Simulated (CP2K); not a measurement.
# C3H4CuN (Cu(C2H4)(CN)) at GFN1-xTB

What is the vertical electron affinity of C3H4CuN (Cu(C2H4)(CN)) at GFN1-xTB? 

The calculation is run with CP2K 2026.2.

6 further runs of the same task are left out: 1 that didn't finish, 5 set aside as unsound or not needed.

## Step 1: The system as given

The species is C3H4CuN (9 atoms), meant as a singlet with charge 0. As SMILES, `N#[C][Cu]1<-[CH2]=[CH2]->1`. The shape comes from GFN2-xTB, which is rough for such elements, and wasn't checked as a minimum. This is one conformer, not always the lowest.

Bond lengths: Cu1–C2 1.958 Å, Cu1–C3 2.007 Å, C2–C3 1.383 Å, Cu1–C8 1.892 Å, C8–N9 1.153 Å, C2–H4 1.089 Å, C2–H5 1.089 Å, C3–H6 1.078 Å, C3–H7 1.078 Å. Some angles: Cu1–C2–C3 71.5°, C2–Cu1–C3 40.8°, C2–Cu1–C8 165.4°, C3–Cu1–C8 124.6°, Cu1–C3–C2 67.7°, Cu1–C8–N9 176.0°, Cu1–C2–H4 110.9°, Cu1–C2–H5 111.0°, C3–C2–H4 119.4°, C3–C2–H5 119.3°.

## Step 2: Energy and forces at GFN1-xTB

gas.inp reads:

```
&GLOBAL
 PROJECT_NAME gas
 RUN_TYPE ENERGY_FORCE
 PRINT_LEVEL MEDIUM
&END GLOBAL
&FORCE_EVAL
 METHOD QS
 &DFT
  &QS
   METHOD XTB
   EPS_DEFAULT 1.0E-10
   &XTB
    GFN_TYPE TBLITE
    &TBLITE
     METHOD GFN1
    &END TBLITE
    CHECK_ATOMIC_CHARGES F
   &END XTB
  &END QS
  &POISSON
   PERIODIC NONE
   POISSON_SOLVER ANALYTIC
  &END POISSON
  &SCF
   SCF_GUESS ATOMIC
   EPS_SCF 1.0E-07
   MAX_SCF 150
   ADDED_MOS 4
   &DIAGONALIZATION
    ALGORITHM STANDARD
   &END DIAGONALIZATION
   &MIXING
    METHOD DIRECT_P_MIXING
    ALPHA 0.4
   &END MIXING
   &SMEAR ON
    METHOD FERMI_DIRAC
    ELECTRONIC_TEMPERATURE [K] 300
   &END SMEAR
  &END SCF
  &PRINT
   &MOMENTS
    PERIODIC F
    REFERENCE COM
    MAX_MOMENT 1
   &END MOMENTS
   &MO ON
    ENERGIES T
    OCCUPATION_NUMBERS T
    NDIGITS 6
    &EACH
     QS_SCF 0
    &END EACH
    ADD_LAST NUMERIC
   &END MO
   &HIRSHFELD OFF
   &END HIRSHFELD
  &END PRINT
 &END DFT
 &SUBSYS
  &CELL
   ABC 18.9 19 21.1
   PERIODIC NONE
  &END CELL
  &COORD
   Cu     9.640815     9.116410    10.822520
   C      9.847095     8.898200    12.757770
   C      9.086525    10.028520    12.521780
   H      9.358535     7.987040    13.101210
   H     10.889685     9.009410    13.053640
   H      9.525535    11.012960    12.527860
   H      8.010315    10.005410    12.574620
   C      9.185495     9.713200     9.086010
   N      8.945965    10.012610     7.998790
  &END COORD
 &END SUBSYS
 &PRINT
  &FORCES ON
  &END FORCES
 &END PRINT
&END FORCE_EVAL
```

Launch:

```
$ OMP_NUM_THREADS=1 cp2k.psmp -i gas.inp > gas.out 2>&1
```

What it wrote:

```text
CP2K| version string:                                       CP2K version 2026.2
[...]
 GLOBAL| Method name                                                        CP2K
[...]
 GLOBAL| Run type                                                   ENERGY_FORCE
[...]
                             - Atoms:                                          9
[...]
                             - Spherical basis functions:                     33
[...]
 Number of electrons:                                                         32
[...]
  *** SCF run converged in    18 steps ***
[...]
  Fermi energy:                                                -0.33548401147417
[...]
 TB_DIPOLE| Moment [Debye]          0.89573786      -1.08984882       4.95601411
 TB_DIPOLE| Derivative [a.u.]       0.00000000       0.00000000       0.00000000
[...]
 ENERGY| Total FORCE_EVAL ( QS ) energy [hartree]            -16.085282682947057
 FORCES| Atomic forces [hartree/bohr]
 FORCES|   Atom     x               y               z               |f|
 FORCES|      1 -1.20749129E-03  1.24028422E-03 -1.29926603E-02   1.31074621E-02
 FORCES|      2 -1.93843049E-03  3.74997421E-03  1.65527165E-02   1.70825128E-02
 FORCES|      3  5.33756011E-03 -7.63591509E-03  3.45304844E-03   9.93580851E-03
 FORCES|      4  1.96596632E-03  1.51107574E-03 -1.06208119E-03   2.69747843E-03
 FORCES|      5 -2.18005110E-03 -1.35340012E-03 -9.45255047E-04   2.73456062E-03
 FORCES|      6  2.36497456E-03  3.73851459E-03  8.05858845E-04   4.49655473E-03
 FORCES|      7 -4.39851445E-03 -8.02332657E-04  1.03576911E-03   4.58949722E-03
 FORCES|      8  3.53807953E-03 -5.04199032E-03  5.65046446E-03   8.35867344E-03
 FORCES|      9 -3.48209318E-03  4.59378941E-03 -1.24978608E-02   1.37631537E-02
 FORCES| Sum     2.41993925E-16  1.73472348E-17 -6.07153217E-17
 FORCES| Total atomic force                                       2.50096654E-16
[...]
```

It took 1.4 s on 1 thread of AMD EPYC 7R43 (Zen 3), shared host; peak memory 0.19 GiB.

## Step 3: The doublet anion at the same level

calc.inp reads:

```
&GLOBAL
   PROJECT calc
   RUN_TYPE ENERGY_FORCE
   PRINT_LEVEL MEDIUM
&END

&FORCE_EVAL
   METHOD QS
   &DFT
      CHARGE -1
      MULTIPLICITY 2
      SPIN_POLARIZED T
      &QS
         METHOD XTB
         EPS_DEFAULT 1.0E-10
         &XTB
            GFN_TYPE TBLITE
            &TBLITE
               METHOD GFN1
            &END
            CHECK_ATOMIC_CHARGES F
         &END
      &END
      &POISSON
         PERIODIC NONE
         POISSON_SOLVER ANALYTIC
      &END
      &SCF
         SCF_GUESS ATOMIC
         EPS_SCF 1.0E-07
         MAX_SCF 150
         ADDED_MOS 2
         &DIAGONALIZATION
            ALGORITHM STANDARD
         &END
         &MIXING
            METHOD DIRECT_P_MIXING
            ALPHA 0.4
         &END
         &SMEAR ON
            METHOD FERMI_DIRAC
            ELECTRONIC_TEMPERATURE [K] 300
         &END
      &END
      &PRINT
         &MOMENTS
            PERIODIC F
            REFERENCE COM
            MAX_MOMENT 1
         &END
         &MO ON
            ENERGIES T
            OCCUPATION_NUMBERS T
            NDIGITS 6
            &EACH
               QS_SCF 0
            &END
            ADD_LAST NUMERIC
         &END
         &HIRSHFELD OFF
         &END
      &END
   &END
   &SUBSYS
      &CELL
         ABC 18.9 19 21.1
         PERIODIC NONE
      &END
      &COORD
         Cu     9.640815     9.116410    10.822520
         C      9.847095     8.898200    12.757770
         C      9.086525    10.028520    12.521780
         H      9.358535     7.987040    13.101210
         H     10.889685     9.009410    13.053640
         H      9.525535    11.012960    12.527860
         H      8.010315    10.005410    12.574620
         C      9.185495     9.713200     9.086010
         N      8.945965    10.012610     7.998790
      &END
   &END
   &PRINT
      &FORCES ON
      &END
   &END
&END
```

Launch:

```
$ OMP_NUM_THREADS=1 cp2k.psmp -i calc.inp -o calc.out
```

What it wrote:

```text
CP2K| version string:                                       CP2K version 2026.2
[...]
 GLOBAL| Method name                                                        CP2K
[...]
 GLOBAL| Run type                                                   ENERGY_FORCE
[...]
                             - Atoms:                                          9
[...]
                             - Spherical basis functions:                     33
[...]
 Number of electrons:                                                         17
[...]
  *** SCF run converged in    17 steps ***
[...]
  Fermi energy:                                                -0.07687613458590
[...]
 TB_DIPOLE| Moment [Debye]          1.00360086      -1.37237789       2.42054876
 TB_DIPOLE| Derivative [a.u.]       0.00000000       0.00000000       0.00000000
[...]
 ENERGY| Total FORCE_EVAL ( QS ) energy [hartree]            -16.277651237587143
 FORCES| Atomic forces [hartree/bohr]
 FORCES|   Atom     x               y               z               |f|
 FORCES|      1  3.65276289E-03 -6.84878481E-03 -3.04851018E-02   3.14577488E-02
 FORCES|      2  3.75608071E-02 -5.58297738E-02  1.00466086E-02   6.80346398E-02
 FORCES|      3 -3.62195170E-02  5.45983248E-02  7.51596551E-04   6.55240062E-02
 FORCES|      4  1.21605812E-03  2.26072507E-03  8.95977214E-03   9.32025708E-03
 FORCES|      5 -2.14842776E-03 -8.98970521E-05  9.04179374E-03   9.29396887E-03
 FORCES|      6  2.43480813E-03  6.52964170E-03  8.02904552E-03   1.06315607E-02
 FORCES|      7 -6.68177090E-03  4.21126302E-04  8.34802929E-03   1.07010748E-02
 FORCES|      8  8.33584112E-03 -1.16139087E-02  1.67635518E-02   2.20314727E-02
 FORCES|      9 -8.15056176E-03  1.05725464E-02 -3.14552959E-02   3.41708360E-02
 FORCES| Sum     1.80411242E-16 -6.07153217E-17 -1.17961196E-16
 FORCES| Total atomic force                                       2.23940640E-16
[...]
```

Wall time 1.4 s (1 thread of AMD EPYC 7R43 (Zen 3), shared host); peak memory 0.19 GiB.

## Step 4: What came out

Level: GFN1-xTB.

| quantity | value |
| --- | --- |
| singlet C3H4CuN: total energy | -16.08528 Eh |
| singlet C3H4CuN: dipole moment (from atomic charges alone) | 5.15 D |
| singlet C3H4CuN: HOMO energy | -10.78 eV |
| singlet C3H4CuN: LUMO energy | -8.25 eV |
| singlet C3H4CuN: HOMO–LUMO gap | 2.53 eV |
| singlet C3H4CuN: largest force on an atom | 0.878 eV/Å |
| doublet anion: total energy | -16.27765 Eh |
| doublet anion: HOMO energy (highest over α and β) | -2.25 eV |
| doublet anion: LUMO energy (lowest over α and β) | -1.93 eV |
| doublet anion: largest force on an atom | 3.498 eV/Å |
| vertical electron affinity (to the doublet anion) | 5.235 eV |

At fixed nuclei the extra electron is bound by 5.23 eV (505 kJ/mol). The largest force (singlet C3H4CuN) is 0.88 eV/Å: the shape isn't a stationary point for this species at this level. A minimal valence basis can't be trusted even for the sign of an electron affinity. xTB total energies overstate such differences by several eV unless an empirical shift is taken off; none is applied here. The dipole (singlet C3H4CuN) comes from point charges on the atoms alone, without atomic dipoles, so it is partial.
